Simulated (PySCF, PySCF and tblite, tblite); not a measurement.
# C9H14: conformers and averaged spectra, part 2 of 3

PySCF and tblite. Atoms count from 0. The steps go on from the part before.

### 5 Shieldings, conformer 1: PBE0/pcSseg-1

The job: settings as JSON, then the geometry in Å.

```
{"job": {"xc": "PBE0", "basis": "pcSseg-1", "kind": "nmr", "pop": true}, "charge": 0, "multiplicity": 1}
C      2.740351     0.068855     1.603222
C      2.564825    -1.049020     0.631600
C      1.438153    -1.373529    -0.001884
C      0.140281    -0.741953     0.128561
C     -0.423889    -0.161273     1.188428
C     -1.809764     0.325250     0.898289
C     -1.903620     0.265415    -0.637872
C     -1.616834     1.634162    -1.248134
C     -0.816208    -0.746108    -1.040469
H      1.994227     0.843309     1.441153
H      3.734684     0.501110     1.504200
H      2.638822    -0.295323     2.626418
H      3.457662    -1.625410     0.425202
H      1.470357    -2.176160    -0.729878
H     -0.004066    -0.084993     2.175320
H     -2.545299    -0.334393     1.369502
H     -1.981999     1.333079     1.280850
H     -2.893225    -0.065286    -0.962924
H     -2.356854     2.362687    -0.922620
H     -0.631378     1.979330    -0.942157
H     -1.643785     1.583395    -2.334805
H     -0.324189    -0.466969    -1.973387
H     -1.233006    -1.749190    -1.169940
```

The log of the run:

```text
coarse grid: 18456 points
cycle   1  E = -350.7590580291  dE =  1.154e+00  |g| = 4.741e-01  |ddm| = 4.284e+00
cycle   2  E = -350.7520104878  dE =  7.048e-03  |g| = 5.167e-01  |ddm| = 1.021e+00
cycle   3  E = -350.8225909612  dE = -7.058e-02  |g| = 5.062e-02  |ddm| = 5.976e-01
cycle   4  E = -350.8229770687  dE = -3.861e-04  |g| = 2.996e-02  |ddm| = 9.092e-02
cycle   5  E = -350.8231870440  dE = -2.100e-04  |g| = 9.663e-03  |ddm| = 3.556e-02
cycle   6  E = -350.8232088907  dE = -2.185e-05  |g| = 3.062e-03  |ddm| = 1.046e-02
cycle   7  E = -350.8232111210  dE = -2.230e-06  |g| = 4.600e-04  |ddm| = 2.905e-03
final grid: 176080 points
cycle   8  E = -350.8798173570  dE = -6.705e-05  |g| = 9.972e-03  |ddm| = 4.809e-02
cycle   9  E = -350.8798094227  dE =  7.934e-06  |g| = 1.153e-02  |ddm| = 2.160e-02
cycle  10  E = -350.8798440214  dE = -3.460e-05  |g| = 1.065e-03  |ddm| = 1.258e-02
cycle  11  E = -350.8798442501  dE = -2.288e-07  |g| = 4.136e-04  |ddm| = 1.340e-03
cycle  12  E = -350.8798442882  dE = -3.802e-08  |g| = 1.459e-04  |ddm| = 5.003e-04
cycle  13  E = -350.8798442933  dE = -5.126e-09  |g| = 3.509e-05  |ddm| = 1.752e-04
cycle  14  E = -350.8798442936  dE = -2.952e-10  |g| = 5.133e-06  |ddm| = 4.074e-05
converged SCF energy = -350.8798442936

GIAO shielding tensors (ppm)
atom      isotropic    diamagn.    paramagn.     s11        s22        s33       span
  0 C      167.994     250.045     -82.050    152.261    167.630    184.091     31.830
  1 C       50.673     256.056    -205.383    -57.134     49.064    160.091    217.225
  2 C       54.060     251.278    -197.219    -57.146     70.176    149.149    206.295
  3 C       41.618     260.243    -218.626    -61.323     54.754    131.422    192.745
  4 C       51.514     252.417    -200.903    -40.584     55.749    139.377    179.961
  5 C      140.684     250.051    -109.367    118.782    141.246    162.025     43.244
  6 C      154.055     249.389     -95.334    133.846    162.891    165.428     31.582
  7 C      162.318     247.051     -84.733    134.453    165.930    186.570     52.117
  8 C      138.223     247.833    -109.610    110.456    140.891    163.324     52.868
  9 H       29.393      32.799      -3.406     25.256     29.724     33.200      7.944
 10 H       29.957      28.056       1.902     25.747     27.719     36.406     10.659
 11 H       29.876      29.191       0.684     26.203     27.344     36.080      9.876
 12 H       25.652      29.567      -3.915     22.942     25.772     28.242      5.300
 13 H       25.544      31.232      -5.689     22.708     24.826     29.097      6.390
 14 H       26.150      34.656      -8.506     23.529     25.814     29.106      5.577
 15 H       28.729      30.596      -1.866     24.603     26.615     34.971     10.368
 16 H       29.531      31.387      -1.856     25.630     28.266     34.698      9.068
 17 H       29.492      31.828      -2.337     25.606     26.895     35.974     10.367
 18 H       30.806      29.180       1.626     26.307     28.155     37.956     11.649
 19 H       30.613      30.839      -0.226     26.279     30.665     34.893      8.614
 20 H       30.800      29.508       1.292     26.262     28.311     37.827     11.566
 21 H       29.832      32.569      -2.737     25.715     29.595     34.186      8.471
 22 H       28.770      31.340      -2.570     24.457     27.396     34.458     10.001
```

Run time: 99 s. Hardware: 1 thread of Intel Xeon at 2.70GHz, shared host; peak memory 1 GiB.

This run: HOMO -6.20 eV, LUMO -0.35 eV; dipole 0.21 D.

### 6 Shieldings, conformer 2: PBE0/pcSseg-1

The job: settings as JSON, then the geometry in Å.

```
{"job": {"xc": "PBE0", "basis": "pcSseg-1", "kind": "nmr", "pop": false}, "charge": 0, "multiplicity": 1}
C      3.262933    -0.634829    -0.634693
C      2.867066    -0.332437     0.771093
C      1.631846    -0.088750     1.208170
C      0.405989    -0.093381     0.435258
C      0.070280    -0.829810    -0.625010
C     -1.328284    -0.560424    -1.086229
C     -1.722896     0.723186    -0.332201
C     -3.187083     0.751341     0.081865
C     -0.751251     0.779599     0.859576
H      2.532254    -0.239003    -1.336294
H      3.336112    -1.712504    -0.787233
H      4.239196    -0.204069    -0.851033
H      3.682806    -0.294785     1.481834
H      1.498552     0.177947     2.250412
H      0.669111    -1.594579    -1.086144
H     -1.393394    -0.443594    -2.169572
H     -1.980807    -1.394539    -0.807346
H     -1.525180     1.581620    -0.982214
H     -3.831889     0.687835    -0.792399
H     -3.413690    -0.086687     0.738432
H     -3.416942     1.674357     0.610179
H     -1.213264     0.362407     1.759594
H     -0.436217     1.798083     1.090121
```

The log of the run:

```text
coarse grid: 18456 points
cycle   1  E = -350.7596842098  dE =  1.151e+00  |g| = 4.704e-01  |ddm| = 4.302e+00
cycle   2  E = -350.7564798618  dE =  3.204e-03  |g| = 4.981e-01  |ddm| = 1.008e+00
cycle   3  E = -350.8225977343  dE = -6.612e-02  |g| = 4.528e-02  |ddm| = 5.737e-01
cycle   4  E = -350.8228689808  dE = -2.712e-04  |g| = 2.995e-02  |ddm| = 8.538e-02
cycle   5  E = -350.8230836112  dE = -2.146e-04  |g| = 8.321e-03  |ddm| = 3.475e-02
cycle   6  E = -350.8230990745  dE = -1.546e-05  |g| = 3.068e-03  |ddm| = 9.010e-03
cycle   7  E = -350.8231013443  dE = -2.270e-06  |g| = 3.397e-04  |ddm| = 2.825e-03
final grid: 176080 points
cycle   8  E = -350.8797051563  dE = -6.074e-05  |g| = 9.479e-03  |ddm| = 5.028e-02
cycle   9  E = -350.8796996963  dE =  5.460e-06  |g| = 1.063e-02  |ddm| = 2.037e-02
cycle  10  E = -350.8797293084  dE = -2.961e-05  |g| = 9.472e-04  |ddm| = 1.153e-02
cycle  11  E = -350.8797294917  dE = -1.833e-07  |g| = 3.619e-04  |ddm| = 1.212e-03
cycle  12  E = -350.8797295202  dE = -2.852e-08  |g| = 1.327e-04  |ddm| = 4.441e-04
cycle  13  E = -350.8797295245  dE = -4.278e-09  |g| = 3.106e-05  |ddm| = 1.539e-04
cycle  14  E = -350.8797295247  dE = -2.340e-10  |g| = 2.911e-06  |ddm| = 3.437e-05
converged SCF energy = -350.8797295247

GIAO shielding tensors (ppm)
atom      isotropic    diamagn.    paramagn.     s11        s22        s33       span
  0 C      167.981     250.246     -82.265    152.155    167.565    184.224     32.069
  1 C       50.718     256.163    -205.445    -56.981     48.977    160.158    217.139
  2 C       54.204     251.533    -197.329    -56.765     70.427    148.949    205.713
  3 C       40.071     261.527    -221.456    -62.701     53.915    129.000    191.701
  4 C       50.067     253.832    -203.765    -41.819     54.973    137.046    178.865
  5 C      140.021     250.056    -110.035    112.756    140.420    166.888     54.132
  6 C      150.849     247.420     -96.571    128.271    161.197    163.079     34.808
  7 C      163.666     244.543     -80.877    148.912    157.469    184.618     35.706
  8 C      137.525     248.438    -110.913    104.561    139.836    168.177     63.616
  9 H       29.411      32.879      -3.468     25.315     29.942     32.976      7.661
 10 H       29.896      29.665       0.231     26.192     27.475     36.022      9.830
 11 H       29.970      27.708       2.262     25.698     27.751     36.461     10.763
 12 H       25.676      29.734      -4.058     22.932     25.778     28.319      5.387
 13 H       25.592      31.634      -6.042     22.812     24.672     29.293      6.481
 14 H       26.140      35.513      -9.373     23.524     25.667     29.230      5.706
 15 H       28.910      31.411      -2.501     24.900     27.362     34.470      9.570
 16 H       29.439      31.880      -2.441     25.444     28.931     33.943      8.498
 17 H       29.290      32.453      -3.163     26.619     26.897     34.354      7.734
 18 H       30.383      27.584       2.800     25.733     28.059     37.358     11.626
 19 H       30.835      29.400       1.435     27.436     29.215     35.855      8.418
 20 H       30.350      27.883       2.467     25.740     28.046     37.265     11.525
 21 H       29.478      32.620      -3.141     25.296     29.773     33.367      8.071
 22 H       29.229      32.469      -3.239     25.214     28.554     33.921      8.707
```

Run time: 79 s. Hardware: 1 thread of Intel Xeon at 2.70GHz, shared host; peak memory 1 GiB.

Key values: HOMO -6.18 eV, LUMO -0.35 eV; dipole 0.25 D.

### 7 Shieldings, conformer 3: PBE0/pcSseg-1

The job: settings as JSON, then the geometry in Å.

```
{"job": {"xc": "PBE0", "basis": "pcSseg-1", "kind": "nmr", "pop": false}, "charge": 0, "multiplicity": 1}
C     -3.256960     0.710795     0.142990
C     -2.881506    -0.726238     0.008289
C     -1.648366    -1.213805    -0.125029
C     -0.406459    -0.469072    -0.201799
C     -0.170206     0.741708    -0.707850
C      1.265031     1.147251    -0.579187
C      1.987040    -0.151023    -0.167897
C      3.080751     0.077494     0.866087
C      0.865822    -1.079383     0.334645
H     -3.547667     1.121462    -0.824967
H     -2.423726     1.294967     0.526428
H     -4.107880     0.814617     0.814437
H     -3.709862    -1.422493     0.043664
H     -1.523318    -2.290342    -0.151193
H     -0.887491     1.385646    -1.184370
H      1.660780     1.566105    -1.506229
H      1.368407     1.914609     0.195345
H      2.437736    -0.596539    -1.060371
H      3.838695     0.754170     0.476514
H      2.663133     0.513098     1.771990
H      3.562673    -0.862628     1.126595
H      0.830862    -1.095684     1.428009
H      0.997758    -2.107731    -0.005149
```

The log of the run:

```text
coarse grid: 18456 points
cycle   1  E = -350.7592621824  dE =  1.147e+00  |g| = 4.707e-01  |ddm| = 4.295e+00
cycle   2  E = -350.7557974858  dE =  3.465e-03  |g| = 4.993e-01  |ddm| = 1.010e+00
cycle   3  E = -350.8222121058  dE = -6.641e-02  |g| = 4.666e-02  |ddm| = 5.787e-01
cycle   4  E = -350.8225072405  dE = -2.951e-04  |g| = 3.052e-02  |ddm| = 9.033e-02
cycle   5  E = -350.8227301961  dE = -2.230e-04  |g| = 8.764e-03  |ddm| = 3.607e-02
cycle   6  E = -350.8227477103  dE = -1.751e-05  |g| = 2.971e-03  |ddm| = 9.728e-03
cycle   7  E = -350.8227498227  dE = -2.112e-06  |g| = 4.151e-04  |ddm| = 2.799e-03
final grid: 176080 points
cycle   8  E = -350.8792996913  dE = -6.198e-05  |g| = 9.554e-03  |ddm| = 4.720e-02
cycle   9  E = -350.8792942905  dE =  5.401e-06  |g| = 1.070e-02  |ddm| = 2.034e-02
cycle  10  E = -350.8793243029  dE = -3.001e-05  |g| = 9.282e-04  |ddm| = 1.179e-02
cycle  11  E = -350.8793244790  dE = -1.761e-07  |g| = 3.609e-04  |ddm| = 1.288e-03
cycle  12  E = -350.8793245073  dE = -2.826e-08  |g| = 1.345e-04  |ddm| = 4.257e-04
cycle  13  E = -350.8793245116  dE = -4.357e-09  |g| = 3.280e-05  |ddm| = 1.588e-04
cycle  14  E = -350.8793245119  dE = -2.590e-10  |g| = 4.344e-06  |ddm| = 3.720e-05
converged SCF energy = -350.8793245119

GIAO shielding tensors (ppm)
atom      isotropic    diamagn.    paramagn.     s11        s22        s33       span
  0 C      167.586     250.168     -82.582    151.858    167.173    183.728     31.870
  1 C       50.144     256.060    -205.916    -57.758     48.367    159.822    217.580
  2 C       54.269     251.808    -197.539    -56.194     71.659    147.342    203.536
  3 C       40.874     261.096    -220.222    -62.255     54.618    130.260    192.515
  4 C       50.111     253.203    -203.092    -41.556     54.792    137.098    178.654
  5 C      139.842     249.735    -109.893    110.865    141.465    167.197     56.332
  6 C      150.681     248.464     -97.783    125.869    162.197    163.975     38.106
  7 C      163.107     244.817     -81.711    149.338    156.213    183.769     34.431
  8 C      136.608     248.036    -111.428    104.434    136.592    168.798     64.363
  9 H       29.869      29.529       0.340     26.231     27.369     36.007      9.776
 10 H       29.366      32.843      -3.478     25.316     29.744     33.037      7.721
 11 H       29.949      27.763       2.187     25.741     27.737     36.369     10.628
 12 H       25.686      29.625      -3.939     23.022     25.684     28.353      5.331
 13 H       25.573      31.619      -6.046     22.778     24.654     29.287      6.509
 14 H       26.108      35.324      -9.215     23.497     25.813     29.015      5.519
 15 H       28.899      31.300      -2.402     24.833     27.425     34.438      9.604
 16 H       29.376      31.859      -2.483     25.361     29.082     33.685      8.324
 17 H       29.211      32.202      -2.991     26.278     26.866     34.491      8.212
 18 H       30.403      27.666       2.737     25.840     27.998     37.371     11.531
 19 H       30.824      29.600       1.224     27.412     29.422     35.638      8.225
 20 H       30.355      27.927       2.427     25.733     28.045     37.286     11.553
 21 H       29.520      32.486      -2.966     25.527     30.021     33.012      7.486
 22 H       29.100      32.395      -3.295     24.950     28.300     34.051      9.101
```

Wall time 89 s (1 thread of Intel Xeon at 2.70GHz, shared host); peak memory 1 GiB.

Key values: HOMO -6.20 eV, LUMO -0.39 eV; dipole 0.24 D.

### 8 Shieldings, conformer 4: PBE0/pcSseg-1

The job: settings as JSON, then the geometry in Å.

```
{"job": {"xc": "PBE0", "basis": "pcSseg-1", "kind": "nmr", "pop": false}, "charge": 0, "multiplicity": 1}
C      2.907420    -1.121612     0.083795
C      2.621405    -0.092043    -0.959743
C      1.530916     0.661630    -1.115859
C      0.298414     0.698634    -0.360328
C     -0.656022     1.615567    -0.551441
C     -1.834257     1.418815     0.345974
C     -1.631808    -0.007441     0.889534
C     -2.446865    -1.011192     0.079792
C     -0.122427    -0.268100     0.718430
H      2.623491    -2.112116    -0.276556
H      2.374144    -0.926803     1.007764
H      3.975261    -1.144363     0.295244
H      3.419853     0.038669    -1.680284
H      1.537076     1.370285    -1.937074
H     -0.607836     2.434016    -1.249955
H     -1.823338     2.159401     1.152196
H     -2.782148     1.526318    -0.184541
H     -1.927661    -0.078826     1.939322
H     -3.510908    -0.799314     0.165063
H     -2.165141    -0.958676    -0.969777
H     -2.271797    -2.024449     0.435924
H      0.075555    -1.303806     0.445045
H      0.411922    -0.047610     1.646469
```

The log of the run:

```text
coarse grid: 18456 points
cycle   1  E = -350.7611535453  dE =  1.153e+00  |g| = 4.695e-01  |ddm| = 4.316e+00
cycle   2  E = -350.7552713631  dE =  5.882e-03  |g| = 5.083e-01  |ddm| = 1.003e+00
cycle   3  E = -350.8236173172  dE = -6.835e-02  |g| = 5.357e-02  |ddm| = 5.745e-01
cycle   4  E = -350.8240470479  dE = -4.297e-04  |g| = 3.224e-02  |ddm| = 9.006e-02
cycle   5  E = -350.8242905043  dE = -2.435e-04  |g| = 9.936e-03  |ddm| = 3.674e-02
cycle   6  E = -350.8243132280  dE = -2.272e-05  |g| = 3.251e-03  |ddm| = 1.102e-02
cycle   7  E = -350.8243157792  dE = -2.551e-06  |g| = 4.147e-04  |ddm| = 3.100e-03
final grid: 176080 points
cycle   8  E = -350.8806927027  dE = -6.645e-05  |g| = 1.005e-02  |ddm| = 5.248e-02
cycle   9  E = -350.8806853178  dE =  7.385e-06  |g| = 1.153e-02  |ddm| = 2.104e-02
cycle  10  E = -350.8807196278  dE = -3.431e-05  |g| = 9.036e-04  |ddm| = 1.201e-02
cycle  11  E = -350.8807198025  dE = -1.747e-07  |g| = 3.277e-04  |ddm| = 1.273e-03
cycle  12  E = -350.8807198266  dE = -2.405e-08  |g| = 1.396e-04  |ddm| = 4.552e-04
cycle  13  E = -350.8807198314  dE = -4.857e-09  |g| = 4.077e-05  |ddm| = 1.670e-04
cycle  14  E = -350.8807198318  dE = -4.046e-10  |g| = 4.465e-06  |ddm| = 4.203e-05
converged SCF energy = -350.8807198318

GIAO shielding tensors (ppm)
atom      isotropic    diamagn.    paramagn.     s11        s22        s33       span
  0 C      168.929     249.962     -81.034    155.997    168.719    182.071     26.074
  1 C       54.843     255.864    -201.021    -47.864     55.563    156.829    204.693
  2 C       52.755     249.987    -197.232    -53.997     65.467    146.794    200.791
  3 C       38.597     259.373    -220.776    -65.561     48.502    132.850    198.411
  4 C       47.689     253.140    -205.451    -44.624     58.624    129.068    173.692
  5 C      143.015     251.155    -108.140    124.358    142.194    162.494     38.136
  6 C      151.086     247.412     -96.326    125.879    162.164    165.215     39.337
  7 C      162.305     246.987     -84.682    134.016    166.447    186.453     52.438
  8 C      140.760     247.179    -106.419    118.747    140.661    162.871     44.124
  9 H       29.659      30.105      -0.447     25.962     27.945     35.069      9.106
 10 H       29.312      32.441      -3.129     23.910     30.481     33.546      9.635
 11 H       30.031      27.460       2.571     25.780     27.940     36.372     10.592
 12 H       26.020      29.271      -3.250     22.893     26.380     28.788      5.895
 13 H       25.280      31.547      -6.267     22.265     24.406     29.169      6.904
 14 H       25.954      33.680      -7.726     24.083     25.839     27.941      3.859
 15 H       28.882      30.487      -1.605     24.966     26.384     35.294     10.328
 16 H       29.740      31.191      -1.451     25.689     28.360     35.170      9.481
 17 H       29.357      31.963      -2.606     25.867     26.801     35.402      9.534
 18 H       30.834      29.053       1.781     26.194     28.241     38.066     11.872
 19 H       30.627      30.796      -0.169     26.701     30.162     35.018      8.317
 20 H       30.810      29.840       0.970     26.173     28.627     37.632     11.459
 21 H       29.504      34.040      -4.535     24.227     29.764     34.522     10.295
 22 H       28.620      32.065      -3.445     23.819     28.021     34.022     10.202
```

It took 79 s on 1 thread of Intel Xeon at 2.70GHz, shared host; peak memory 0.96 GiB.

In short: HOMO -6.07 eV, LUMO -0.41 eV; dipole 0.48 D.

[end of part 2 of 3]
